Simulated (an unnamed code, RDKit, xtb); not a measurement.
**C4H9BClN: which of the isomers drawn lies lowest?**

A sample of isomers of C4H9BClN is drawn. Aim: find which of them has the lowest free energy at 298.15 K, then its properties. The sample is small against all isomers, and the most stable one of this formula need not be in it.

The funnel: GFN2-xTB relaxations, single points with a density functional, relaxations at r2SCAN-D4/def2-SVP, harmonic vibrations (at GFN2-xTB), and a last energy at a higher level. All values are calculated.

### 1 Candidates

Isomers were taken from a list of plausible structures; this is a sample, not all of them. That gives 8 candidates.

```
label                   SMILES     spin
 c100             CB(Cl)NC1CC1  singlet
 c107  CC#[N+][BH2-][C@H](C)Cl  singlet
 c222              C=CCNB(C)Cl  singlet
 c338      CCC#[N+][B@H-](C)Cl  singlet
 c350          C=C[C@H](C)NBCl  singlet
 c389        CCCC#[N+][BH2-]Cl  singlet
 c834      CC#[N+][B@H-](Cl)CC  singlet
 c942        CC#[N+][BH2-]CCCl  singlet
```

Candidates are built by distance geometry, with a force field where one applies, in up to four conformers (letters a to d).

Q: Predict the outcome of this search (final energies at CCSD(T)/def2-SVP + MP2/def2-TZVPP - MP2/def2-SVP).

| quantity | value |
| --- | --- |
| lowest structure found | C=CCNB(C)Cl, singlet |
| next finalist | CB(Cl)NC1CC1, singlet, 7.0 kcal/mol higher in G |
| share at equilibrium, among the finalists | 100.0 % |

The lowest structure found is `C=CCNB(C)Cl`. The margin of 7.0 kcal/mol over the next finalist is beyond the usual error of the last level; it says nothing of structures that weren't ranked. r2SCAN-D4/def2-SVP, r2SCAN-D4/def2-SVP, relaxed, HF/def2-SVP and MP2/def2-SVP already put its bonding pattern lowest among the structures in one piece; GFN2-xTB favours the singlet C=C[C@H](C)NBCl; HF/STO-3G favours the singlet CB(Cl)NC1CC1. 4 minima inside the window were never screened. The search is not exhaustive (a finite list of starts, one conformer a finalist), so a lower isomer can't be ruled out. Only 8 drawn patterns were tried, so whole families of isomers are missing, and the result ranks this sample alone. The lowest isomer need not be the one that is made and kept in a bottle, which depends on barriers.
